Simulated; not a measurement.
# In2PN: the cell at several levels of theory

Cell and atoms of In2PN as one 8-atom ordering (Pmn2_1) on the wurtzite lattice are relaxed in turn with PBE and r2SCAN. This is a trial cell built on a prototype, not taken from a measured structure, and it needn't be the compound's ground state.

Code: an electronic-structure code. PAW datasets, plane waves, zero pressure. Computed, not measured; no magnetism was allowed, and the structure may never have been made.

**1. The structure to begin with**

This is the cell as the run starts from it, not yet at rest; its lengths are not the crystal's.

The symmetry is Pmn2_1 (No. 31, orthorhombic); a = 3.649 Å, b = 6.321 Å, c = 5.960 Å in the conventional setting, 17.19 Å³ an atom. Near N stand 4 In at 2.23 Å; near P stand 4 In at 2.23 Å; near In stand 3 N at 2.23 Å and 1 P at 2.23 Å; near In stand 3 P at 2.23 Å and 1 N at 2.23 Å.

As a file:

```cif
data_structure
_symmetry_space_group_name_H-M 'Pmn2_1'
_symmetry_Int_Tables_number 31
_cell_length_a 3.6495
_cell_length_b 6.3211
_cell_length_c 5.9596
_cell_angle_alpha 90.000
_cell_angle_beta 90.000
_cell_angle_gamma 90.000
_cell_volume 137.48
loop_
_atom_site_label
_atom_site_type_symbol
_atom_site_symmetry_multiplicity
_atom_site_Wyckoff_symbol
_atom_site_fract_x
_atom_site_fract_y
_atom_site_fract_z
_atom_site_occupancy
N1 N 2 a 0.00000 0.91667 0.00000 1
P1 P 2 a 0.50000 0.41667 0.00000 1
In1 In 2 a 0.00000 0.91667 0.37500 1
In2 In 2 a 0.50000 0.41667 0.37500 1
```

**2. Relaxing with PBE**

input.yaml

```yaml
crystal:
  lattice:
    - [3.6494947678, 0.0, 0.0]
    - [0.0, 6.3211103597, 0.0]
    - [0.0, 0.0, 5.9596249558]
  atoms:
    - { symbol: "N", position: [0.0, 0.9166666667, 0.0] }
    - { symbol: P, position: [0.5, 0.4166666667, 0.0] }
    - { symbol: "N", position: [0.5, 0.0833333333, 0.5] }
    - { symbol: P, position: [0.0, 0.5833333333, 0.5] }
    - { symbol: In, position: [0.0, 0.9166666667, 0.375] }
    - { symbol: In, position: [0.5, 0.4166666667, 0.375] }
    - { symbol: In, position: [0.5, 0.0833333333, 0.875] }
    - { symbol: In, position: [0.0, 0.5833333333, 0.875] }
kpoints:
  mp_grid: { grid: [6, 4, 4] }
hamiltonian:
  xc: pbe
scf:
  occupations: { method: fermi_dirac, width: 0.02 }
relax:
  f_tol: 0.005
  cell: {}
```

The run is started by

```console
dft run input.yaml --threads 4 --pin off --max-ram 6451MiB --backend cpu --events-out ev --progress --plain --runs-dir out
```

What it wrote:

```text
Warning: RAYON_NUM_THREADS=4 ignored (pool sized by the plan → 4); use --threads N
Engine: dft, x86_64-unknown-linux-gnu
Pseudopotentials: kind: paw
Pseudopotential: N, paw, valence charge 5, recommended cutoff 420 eV (normal), N.paw
Pseudopotential: P, paw, valence charge 5, recommended cutoff 420 eV (normal), P.paw
Pseudopotential: In, paw, valence charge 13, recommended cutoff 420 eV (normal), In.paw
Functional definition: PBE
  parameter kappa = 0.804
  parameter beta = 0.06672455060314922
  exchange = pbe_x(kappa = kappa, mu = beta*pi^2/3)
  correlation = pbe_c(beta = beta)
Crystal: 8 atoms, lattice volume = 137.482 Å³
Basis set: ecut = 420 eV, 2659 PW (Γ), exchange–correlation on 50×90×80 points (8 copies of the dense FFT grid, shifted against one another)
Bands: 44, of which v1, the nominal top of the filled ones, is band 36 counted from 1 (35 counted from 0)
Symmetry: 4 space group operations
Space group: Pmn21 (ITA 31), of the structure as read, at distance tolerance 5.2e-5 Å
k-points: 36 of 96 (time reversal used)
Non-local potential: N, projectors of the file, l = 0: 2, l = 1: 2, l = 2: 1
Non-local potential: P, projectors of the file, l = 0: 2, l = 1: 2, l = 2: 2
Non-local potential: In, projectors of the file, l = 0: 2, l = 1: 2, l = 2: 2, l = 3: 2
PAW form: soft (Blöchl's): semilocal exchange-correlation on the pseudo side does not see the compensation charge
PAW one-centre angular grid: N, 110 points (default); XC on 64 Gauss nodes
PAW one-centre angular grid: P, 110 points (default); XC on 64 Gauss nodes
PAW one-centre angular grid: In, 590 points (default); XC on 64 Gauss nodes
Initial density: superposition of atomic densities (neutral atoms: chi_scale 0, normalization atom), corrected by the library's trained network
Initial wavefunctions: pseudopotential atomic-orbital guess
Functional: x = pbe(κ = 0.804, μ = 0.2195149727645171), c = pbe(β = 0.06672455060314922)
SCF iter   1: F=—  HF=-24665.955466 eV  |F-HF|=—  |Δ(HF+E_count)|=         —  Δρ=2.80e-3  dr2=1.89e-2  ethr=1.77e-3  ⟨swp⟩=10.5  Hψ=8819  notcnv=0  defer=7
preconditioner: auto → Resta (q_TF=auto, 2.449 Å⁻¹)  ε∞=4.4  [insulator: Δε(μ)=0.440 eV  Ē_g=14.540 eV  σ=0.020 eV  W_gap=1.00  n_scr=38 (ndim 8)  ℏωp=26.9 eV  f_vac=0.006  D(μ)=0.00/eV (n_scr^D=0)  ε∞_Penn≈4.4]
SCF iter   2: F=—  HF=-24665.951478 eV  |F-HF|=—  |Δ(HF+E_count)|=   3.99e-3  Δρ=1.55e-3  dr2=8.09e-3  ethr=2.63e-5  ⟨swp⟩=2.7  Hψ=2425  notcnv=0  defer=95
SCF iter   3: F=—  HF=-24665.949563 eV  |F-HF|=—  |Δ(HF+E_count)|=   1.92e-3  Δρ=6.33e-4  dr2=6.13e-4  ethr=1.12e-5  ⟨swp⟩=2.9  Hψ=2254  notcnv=0  defer=95
SCF iter   4: F=—  HF=-24665.949445 eV  |F-HF|=—  |Δ(HF+E_count)|=   1.18e-4  Δρ=1.44e-4  dr2=5.59e-5  ethr=8.52e-7  ⟨swp⟩=2.9  Hψ=2266  notcnv=0  defer=95
SCF iter   5: F=—  HF=-24665.949433 eV  |F-HF|=—  |Δ(HF+E_count)|=   1.25e-5  Δρ=4.92e-5  dr2=8.50e-6  ethr=7.76e-8  ⟨swp⟩=2.1  Hψ=1915  notcnv=0  defer=95
SCF iter   6: F=—  HF=-24665.949433 eV  |F-HF|=—  |Δ(HF+E_count)|=   3.37e-7  Δρ=1.38e-5  dr2=6.26e-7  ethr=1.18e-8  ⟨swp⟩=2.9  Hψ=3038  notcnv=0  defer=95
SCF iter   7: F=-24665.949433 eV  HF=-24665.949433 eV  |F-HF|=1.42e-8  |Δ(HF+E_count)|=   8.61e-8  Δρ=4.52e-6  dr2=4.73e-8  ethr=1.39e-10  ⟨swp⟩=5.5  Hψ=6027  notcnv=0
SCF 1 converged in 7 iterations: F = -24665.949433 eV  dr2 = 4.73e-8
relax step   1: F+E_penalty+E_count = -24665.94943302 eV  Δ(F+E_penalty+E_count) = +0.000e0 eV  max|allowed force component| = 4.219e0 eV/Å  Δτ_max = 0.0000 Å  P = +29.581 GPa  Ω = 137.482 Å³  (7 SCF iters, dr2 threshold 1.00e-7 eV, accepted)
Crystal: 8 atoms, lattice volume = 156.441 Å³
Basis set: ecut = 420 eV, 3073 PW (Γ), exchange–correlation on 50×90×80 points (8 copies of the dense FFT grid, shifted against one another)
Initial density: handed on by an earlier stage of this run
Initial wavefunctions: those handed on with the density
iter 1 solved again at ethr=8.51e-4 eV; its pass at ethr=3.10e-3 eV (dr2=6.13e-1 eV) is discarded
SCF iter   1: F=—  HF=-24669.872008 eV  |F-HF|=—  |Δ(HF+E_count)|=         —  Δρ=2.04e-2  dr2=6.11e-1  ethr=8.51e-4  ⟨swp⟩=1.6  Hψ=9750  notcnv=0
preconditioner: auto → Resta (q_TF=auto, 2.397 Å⁻¹)  ε∞=4.2  [insulator: Δε(μ)=0.091 eV  Ē_g=14.073 eV  σ=0.020 eV  W_gap=0.80  n_scr=38 (ndim 8)  ℏωp=25.2 eV  f_vac=0.033  D(μ)=0.25/eV (n_scr^D=0)  ε∞_Penn≈4.2]
SCF iter   2: F=—  HF=-24669.699903 eV  |F-HF|=—  |Δ(HF+E_count)|=   1.72e-1  Δρ=8.53e-3  dr2=9.04e-2  ethr=8.48e-4  ⟨swp⟩=3.6  Hψ=3452  notcnv=0
SCF iter   3: F=—  HF=-24669.690651 eV  |F-HF|=—  |Δ(HF+E_count)|=   9.25e-3  Δρ=3.32e-3  dr2=2.65e-2  ethr=1.26e-4  ⟨swp⟩=4.1  Hψ=3690  notcnv=0
SCF iter   4: F=—  HF=-24669.688871 eV  |F-HF|=—  |Δ(HF+E_count)|=   1.78e-3  Δρ=1.52e-3  dr2=3.98e-3  ethr=3.68e-5  ⟨swp⟩=2.6  Hψ=2282  notcnv=0  defer=18
SCF iter   5: F=—  HF=-24669.690396 eV  |F-HF|=—  |Δ(HF+E_count)|=   1.53e-3  Δρ=3.24e-4  dr2=3.03e-4  ethr=5.52e-6  ⟨swp⟩=2.1  Hψ=2372  notcnv=0  defer=41
SCF iter   6: F=—  HF=-24669.690585 eV  |F-HF|=—  |Δ(HF+E_count)|=   1.89e-4  Δρ=1.06e-4  dr2=2.00e-5  ethr=4.21e-7  ⟨swp⟩=2.9  Hψ=3379  notcnv=0  defer=41
SCF iter   7: F=—  HF=-24669.690613 eV  |F-HF|=—  |Δ(HF+E_count)|=   2.73e-5  Δρ=2.16e-5  dr2=1.05e-6  ethr=2.77e-8  ⟨swp⟩=3.0  Hψ=2957  notcnv=0  defer=41
SCF iter   8: F=-24669.690614 eV  HF=-24669.690614 eV  |F-HF|=7.59e-8  |Δ(HF+E_count)|=   1.62e-6  Δρ=6.70e-6  dr2=8.44e-8  ethr=1.11e-9  ⟨swp⟩=5.0  Hψ=5165  notcnv=0
SCF 2 converged in 8 iterations: F = -24669.690614 eV  dr2 = 8.44e-8
relax step   2: F+E_penalty+E_count = -24669.69061423 eV  Δ(F+E_penalty+E_count) = -3.741e0 eV  max|allowed force component| = 1.065e0 eV/Å  Δτ_max = 0.1783 Å  P = +6.245 GPa  Ω = 156.441 Å³  energy of the carried Pulay correction = -2.282e-2 eV  (8 SCF iters, dr2 threshold 8.00e-7 eV, accepted)
Crystal: 8 atoms, lattice volume = 161.989 Å³
Basis set: ecut = 420 eV, 3175 PW (Γ), exchange–correlation on 50×90×80 points (8 copies of the dense FFT grid, shifted against one another)
iter 1 solved again at ethr=1.32e-4 eV; its pass at ethr=3.10e-3 eV (dr2=9.52e-2 eV) is discarded
SCF iter   1: F=—  HF=-24670.134348 eV  |F-HF|=—  |Δ(HF+E_count)|=         —  Δρ=9.67e-3  dr2=9.53e-2  ethr=1.32e-4  ⟨swp⟩=2.5  Hψ=9835  notcnv=0
preconditioner: auto → LDOS  [insulator: Δε(μ)=0.046 eV  Ē_g=13.771 eV  σ=0.020 eV  W_gap=0.51  n_scr=38 (ndim 8)  ℏωp=24.8 eV  f_vac=0.021  D(μ)=0.91/eV (n_scr^D=2)  ε∞_Penn≈4.2  β→1.0]
SCF iter   2: F=—  HF=-24670.127438 eV  |F-HF|=—  |Δ(HF+E_count)|=   6.91e-3  Δρ=4.72e-3  dr2=5.13e-2  ethr=1.32e-4  ⟨swp⟩=3.3  Hψ=3468  notcnv=0
preconditioner: auto → Resta (q_TF=auto, 2.383 Å⁻¹)  ε∞=4.3  [insulator: Δε(μ)=0.055 eV  Ē_g=13.716 eV  σ=0.020 eV  W_gap=0.60  n_scr=38 (ndim 8)  ℏωp=24.8 eV  f_vac=0.017  D(μ)=0.66/eV (n_scr^D=0)  ε∞_Penn≈4.3  β→0.5]
SCF iter   3: F=—  HF=-24670.108075 eV  |F-HF|=—  |Δ(HF+E_count)|=   1.94e-2  Δρ=1.31e-3  dr2=2.20e-3  ethr=7.12e-5  ⟨swp⟩=3.0  Hψ=3354  notcnv=0
SCF iter   4: F=—  HF=-24670.108088 eV  |F-HF|=—  |Δ(HF+E_count)|=   1.28e-5  Δρ=2.18e-4  dr2=1.22e-4  ethr=3.05e-6  ⟨swp⟩=2.1  Hψ=2244  notcnv=0
SCF iter   5: F=—  HF=-24670.108083 eV  |F-HF|=—  |Δ(HF+E_count)|=   5.08e-6  Δρ=1.79e-4  dr2=6.81e-5  ethr=1.69e-7  ⟨swp⟩=3.3  Hψ=3326  notcnv=0
SCF iter   6: F=—  HF=-24670.108078 eV  |F-HF|=—  |Δ(HF+E_count)|=   4.38e-6  Δρ=3.94e-5  dr2=3.11e-6  ethr=9.46e-8  ⟨swp⟩=2.0  Hψ=1926  notcnv=0
SCF iter   7: F=-24670.108082 eV  HF=-24670.108081 eV  |F-HF|=5.26e-7  |Δ(HF+E_count)|=   2.87e-6  Δρ=1.33e-5  dr2=4.33e-7  ethr=1.11e-9  ⟨swp⟩=5.0  Hψ=5200  notcnv=0
SCF 3 converged in 7 iterations: F = -24670.108082 eV  dr2 = 4.33e-7
relax step   3: F+E_penalty+E_count = -24670.10808178 eV  Δ(F+E_penalty+E_count) = -4.175e-1 eV  max|allowed force component| = 2.987e-1 eV/Å  Δτ_max = 0.1221 Å  P = +1.524 GPa  Ω = 161.989 Å³  energy of the carried Pulay correction = -2.896e-2 eV  (7 SCF iters, dr2 threshold 8.00e-7 eV, accepted)
[... 12 lines left out ...]
relax step   4: F+E_penalty+E_count = -24670.13420299 eV  Δ(F+E_penalty+E_count) = -2.612e-2 eV  max|allowed force component| = 2.077e-1 eV/Å  Δτ_max = 0.0740 Å  P = +0.144 GPa  Ω = 164.067 Å³  energy of the carried Pulay correction = -3.120e-2 eV  (7 SCF iters, dr2 threshold 8.00e-7 eV, accepted)
[... 11 lines left out ...]
relax step   5: F+E_penalty+E_count = -24670.14632036 eV  Δ(F+E_penalty+E_count) = -1.212e-2 eV  max|allowed force component| = 2.909e-2 eV/Å  Δτ_max = 0.0398 Å  P = -0.102 GPa  Ω = 164.630 Å³  energy of the carried Pulay correction = -3.180e-2 eV  (6 SCF iters, dr2 threshold 8.00e-7 eV, accepted)
[... 10 lines left out ...]
relax step   6: F+E_penalty+E_count = -24670.14673096 eV  Δ(F+E_penalty+E_count) = -4.106e-4 eV  max|allowed force component| = 2.172e-3 eV/Å  Δτ_max = 0.0022 Å  P = +0.012 GPa  Ω = 164.444 Å³  energy of the carried Pulay correction = -3.160e-2 eV  (5 SCF iters, dr2 threshold 7.06e-8 eV, accepted)
[... 12 lines left out ...]
relax step   7: F+E_penalty+E_count = -24670.20779398 eV  Δ(F+E_penalty+E_count) = -6.106e-2 eV  max|allowed force component| = 2.868e-3 eV/Å  Δτ_max = 0.0000 Å  P = +0.400 GPa  Ω = 164.444 Å³  stress off target by 5.00e-1 GPa  SCF on the basis re-selected at this cell (its energy is not comparable with the rows above)  (7 SCF iters)
[... 11 lines left out ...]
relax step   8: F+E_penalty+E_count = -24670.20798711 eV  Δ(F+E_penalty+E_count) = -1.931e-4 eV  max|allowed force component| = 4.297e-3 eV/Å  Δτ_max = 0.0033 Å  P = -0.014 GPa  Ω = 165.288 Å³  energy of the carried Pulay correction = -8.717e-4 eV  (5 SCF iters, dr2 threshold 6.24e-7 eV, accepted)
iter 1 solved again at ethr=1.37e-7 eV; its pass at ethr=3.10e-3 eV (dr2=9.90e-5 eV) is discarded
SCF iter   1: F=—  HF=-24670.208841 eV  |F-HF|=—  |Δ(HF+E_count)|=         —  Δρ=1.85e-5  dr2=2.46e-7  ethr=1.37e-7  ⟨swp⟩=4.0  Hψ=12067  notcnv=0
preconditioner: auto → Resta (q_TF=auto, 2.375 Å⁻¹)  ε∞=4.2  [insulator: Δε(μ)=0.061 eV  Ē_g=13.646 eV  σ=0.020 eV  W_gap=0.64  n_scr=38 (ndim 8)  ℏωp=24.5 eV  f_vac=0.018  D(μ)=0.58/eV (n_scr^D=0)  ε∞_Penn≈4.2]
SCF iter   2: F=—  HF=-24670.208822 eV  |F-HF|=—  |Δ(HF+E_count)|=   1.96e-5  Δρ=9.84e-6  dr2=7.26e-8  ethr=3.41e-10  ⟨swp⟩=2.5  Hψ=2992  notcnv=0
SCF iter   3: F=—  HF=-24670.208822 eV  |F-HF|=—  |Δ(HF+E_count)|=   3.53e-7  Δρ=3.72e-6  dr2=3.19e-8  ethr=1.01e-10  ⟨swp⟩=2.0  Hψ=2289  notcnv=0
SCF iter   4: F=—  HF=-24670.208822 eV  |F-HF|=—  |Δ(HF+E_count)|=   2.42e-8  Δρ=2.17e-6  dr2=1.09e-8  ethr=4.43e-11  ⟨swp⟩=2.0  Hψ=2161  notcnv=0
SCF iter   5: F=—  HF=-24670.208822 eV  |F-HF|=—  |Δ(HF+E_count)|=   3.25e-9  Δρ=6.47e-7  dr2=7.20e-10  ethr=1.51e-11  ⟨swp⟩=2.0  Hψ=1997  notcnv=0
SCF iter   6: F=-24670.208822 eV  HF=-24670.208822 eV  |F-HF|=4.00e-11  |Δ(HF+E_count)|=   1.86e-9  Δρ=1.53e-7  dr2=3.55e-11  ethr=1.00e-12  ⟨swp⟩=3.9  Hψ=6848  notcnv=0
SCF 9 converged in 6 iterations: F = -24670.208822 eV  dr2 = 3.55e-11
relax step   9: F+E_penalty+E_count = -24670.20882203 eV  Δ(F+E_penalty+E_count) = -8.349e-4 eV  max|allowed force component| = 4.246e-3 eV/Å  Δτ_max = 0.0000 Å  P = -0.013 GPa  Ω = 165.288 Å³  stress off target by 4.53e-2 GPa  SCF on the basis re-selected at this cell (its energy is not comparable with the rows above)  (6 SCF iters)
basis re-selected at this cell: Δ(F+E_penalty+E_count) = -8.349e-4 eV, ΔP = +0.001 GPa vs the last step (what re-selecting the basis moved, of the pressure what is left beyond the Pulay correction that the steps carried, after the strain that the cell walked since its last selection, with what the two solves' SCF thresholds leave and, on support functions, any second-order correction that the steps lacked; it is no measure of the basis error at this ecutwfc). This SCF's stress stands 4.53e-2 GPa from its target on what of the cell is left free (relax.cell.stress_tol is 5.00e-2 GPa) and its largest allowed force component is 4.25e-3 eV/Å (relax.f_tol is 5.00e-3 eV/Å): within both
SCF converged after 6 iterations
Free energy (F): -24670.208822 eV
Harris-Foulkes:  -24670.208822 eV  (|F-HF|=4.00e-11)
Internal energy: -24670.208034 eV  (E = F + TS)
E sigma→0 (E₀):  -24670.208428 eV
Entropy (-TS):   -0.000788 eV (-0.099 meV/atom)
Fermi energy:    8.454915 eV
--- Per-component energies (eV) ---
  E_band       = -148.034282
  E_kinetic    = 1366.517394
  E_local      = -5580.983304  (includes V_loc(G=0)·N_el)
  E_nonlocal   = 1632.654596
  E_hartree    = 2188.077482
  E_xc         = -1099.937181
  E_vxc        = -666.109026  (∫ρ·V_xc dr)
  E_paw        = -18018.990274  (= ΣΔE_a)
  E_vpaw       = -1276.269140  (= ΣTr[D̂ρ^β])
  E_aug_tail   = 0.000286  (compensation charges beyond the density's cutoff)
  E_ewald      = -5157.547032
  E_smearing   = -0.000788  (= −TS)
  E_closure    = 0.000000  (closes the sum)
  Σ components = -24670.208822   (vs F -24670.208822, Δ=0.00e0)
--- Forces (eV/Å), atoms counted from 1 ---
  atom   1  N     -0.00000000     0.00424559     0.00101911
  atom   2  P     -0.00000000     0.00208969    -0.00409471
  atom   3  N     -0.00000000    -0.00424559     0.00101911
  atom   4  P     -0.00000000    -0.00208969    -0.00409471
  atom   5  In     0.00000000     0.00359639     0.00032242
  atom   6  In     0.00000000     0.00128808     0.00275281
  atom   7  In    -0.00000000    -0.00359639     0.00032242
  atom   8  In    -0.00000000    -0.00128808     0.00275281
  max |Σ_I F_I| component: 7.14e-7 eV/Å
--- Stress (GPa, compression-positive) ---
       -0.045339       0.000000       0.000000
        0.000000      -0.017699       0.000000
        0.000000       0.000000       0.024500
  P = ⅓ Tr σ = -0.0128 GPa (-0.128 kbar)
--- Relaxed structure (7 steps of the walk, 7 accepted, 2 SCFs on fresh bases) ---
  F+E_penalty+E_count = -24670.20882203 eV   max|allowed force component| = 4.246e-3 eV/Å   (the final SCF, on the basis selected at the relaxed cell)
  cell:  # Å, volume = 165.2878 Å³
    - [3.8524775326360357, 0.0, 0.0]
    - [0.0, 6.832974664203597, 0.0]
    - [0.0, 0.0, 6.279004351379225]
  atoms:
    - { symbol: N, position: [4.94742269202229e-36, 0.9280800524555067, -0.010253616689159048] }
    - { symbol: P, position: [0.5, 0.3966847578311553, 0.005768638037756321] }
    - { symbol: N, position: [0.5, 0.07191994754449348, 0.4897463833108411] }
    - { symbol: P, position: [3.1333677049474507e-35, 0.603315242168845, 0.5057686380377564] }
    - { symbol: In, position: [4.94742269202229e-36, 0.9500394495436788, 0.3460181878109402] }
    - { symbol: In, position: [0.5, 0.3841773626682696, 0.4084667908404627] }
    - { symbol: In, position: [0.5, 0.04996055045632118, 0.8460181878109401] }
    - { symbol: In, position: [4.94742269202229e-36, 0.6158226373317307, 0.9084667908404624] }
```

Wall time 15 s (4 threads of AMD EPYC 9R45 (Zen 5), shared host); peak memory 0.63 GiB.

Ionic steps:

```
step  energy change (meV/atom)  largest force (eV/Å)  pressure (GPa)  volume (Å³/atom)
   1                       0.0                4.2195           29.58            17.185
   2                    -467.6                1.0646            6.25            19.555
   3                    -519.8                0.2987            1.52            20.249
   4                    -523.1                0.2077            0.14            20.508
   5                    -524.6                0.0291           -0.10            20.579
   6                    -524.7                0.0022            0.01            20.556
   7                    -532.3                0.0029            0.40            20.556
   8                    -532.3                0.0043           -0.01            20.661
   9                    -532.4                0.0042           -0.01            20.661
```

Steps 7, 9 solve the same cell on a plane-wave basis chosen anew, so the energy can jump there without a move.

The table lists every geometry solved, with passes on a fresh basis, whose energies don't compare exactly with the rows above.

|  | before | after | change |
| --- | --- | --- | --- |
| a (Å) | 3.649 | 3.852 | +5.56 % |
| b (Å) | 6.321 | 6.833 | +8.10 % |
| c (Å) | 5.960 | 6.279 | +5.36 % |
| volume (Å³/atom) | 17.185 | 20.661 | +20.23 % |
| shortest distance (Å) | 2.235 | 2.194 | -1.84 % |
| space group | Pmn2_1 | Pmn2_1 | same |

**3. Relaxation with r2SCAN**

It starts from the cell of step 2.

input.yaml

```yaml
crystal:
  lattice:
    - [3.8524775326, 0.0, 0.0]
    - [0.0, 6.8329746642, 0.0]
    - [0.0, 0.0, 6.2790043514]
  atoms:
    - { symbol: "N", position: [0.0, 0.9280800525, -0.0102536167] }
    - { symbol: P, position: [0.5, 0.3966847578, 0.005768638] }
    - { symbol: "N", position: [0.5, 0.0719199475, 0.4897463833] }
    - { symbol: P, position: [0.0, 0.6033152422, 0.505768638] }
    - { symbol: In, position: [0.0, 0.9500394495, 0.3460181878] }
    - { symbol: In, position: [0.5, 0.3841773627, 0.4084667908] }
    - { symbol: In, position: [0.5, 0.0499605505, 0.8460181878] }
    - { symbol: In, position: [0.0, 0.6158226373, 0.9084667908] }
kpoints:
  mp_grid: { grid: [6, 4, 4] }
hamiltonian:
  xc: r2scan
scf:
  occupations: { method: fermi_dirac, width: 0.02 }
relax:
  f_tol: 0.005
  cell: {}
```

The run is started by

```console
dft run input.yaml --threads 4 --pin off --max-ram 6451MiB --backend cpu --events-out ev --progress --plain --runs-dir out
```

What it wrote, cut to the lines that bear on the results:

```text
Warning: RAYON_NUM_THREADS=4 ignored (pool sized by the plan → 4); use --threads N
[...]
[... 1 set-up line as earlier in the session ...]
Pseudopotential: N, paw, valence charge 5, recommended cutoff 500 eV (meta_gga), N.paw
Pseudopotential: P, paw, valence charge 5, recommended cutoff 500 eV (meta_gga), P.paw
Pseudopotential: In, paw, valence charge 13, recommended cutoff 500 eV (meta_gga), In.paw
Functional definition: r2SCAN
[...]
Crystal: 8 atoms, lattice volume = 165.288 Å³
Basis set: ecut = 500 eV, 4161 PW (Γ), exchange–correlation on 120×200×192 points (64 copies of the dense FFT grid, shifted against one another)
Bands: 44, of which v1, the nominal top of the filled ones, is band 36 counted from 1 (35 counted from 0)
[... 1 set-up line as earlier in the session ...]
Space group: Pmn21 (ITA 31), of the structure as read, at distance tolerance 5.5e-5 Å
k-points: 36 of 96 (time reversal used)
[...]
--- Relaxed structure (4 steps of the walk, 4 accepted, 1 SCFs on fresh bases) ---
  F+E_penalty+E_count = -24735.96717104 eV   max|allowed force component| = 2.627e-3 eV/Å   (the final SCF, on the basis selected at the relaxed cell)
  cell:  # Å, volume = 160.5206 Å³
    - [3.8117302552890058, 2.7039398492004847e-34, 6.7598496230012115e-34]
    - [4.795862487649198e-34, 6.771489064588117, -7.034630105378747e-18]
    - [1.101761784162527e-33, -6.464310964532756e-18, 6.2190544501705105]
  atoms:
    - { symbol: N, position: [-8.018294130276587e-51, 0.92806550363404, -0.010325211094987706] }
    - { symbol: P, position: [0.5, 0.3953243088669972, 0.005661272379376431] }
    - { symbol: N, position: [0.5, 0.07193449636596044, 0.4896747889050122] }
    - { symbol: P, position: [0.0, 0.604675691133003, 0.5056612723793765] }
    - { symbol: In, position: [0.0, 0.9513530390385272, 0.3455668014116167] }
    - { symbol: In, position: [0.5, 0.38428007359865424, 0.40909713720399443] }
    - { symbol: In, position: [0.5, 0.04864696096147302, 0.8455668014116168] }
    - { symbol: In, position: [0.0, 0.6157199264013461, 0.9090971372039947] }
```

It took 18 s on 4 threads of AMD EPYC 9R45 (Zen 5), shared host; peak memory 0.93 GiB.

The path of the relaxation:

```
step  energy change (meV/atom)  largest force (eV/Å)  pressure (GPa)  volume (Å³/atom)
   1                       0.0                0.0468           -2.55            20.661
   2                      -4.5                0.0224            0.88            19.881
   3                      -5.0                0.0062           -0.04            20.074
   4                      -5.0                0.0026           -0.01            20.065
   5                      -4.9                0.0026           -0.01            20.065
```

Step 5 solves the same cell on a plane-wave basis chosen anew, so the energy can jump there without a move.

The table lists every geometry solved, with passes on a fresh basis, whose energies don't compare exactly with the rows above.

```
                       before   after   change
                a (Å)   3.852   3.812  -1.06 %
                b (Å)   6.833   6.771  -0.90 %
                c (Å)   6.279   6.219  -0.95 %
     volume (Å³/atom)  20.661  20.065  -2.88 %
shortest distance (Å)   2.194   2.174  -0.92 %
          space group  Pmn2_1  Pmn2_1     same
```

(Continued in part 2 of 2.)
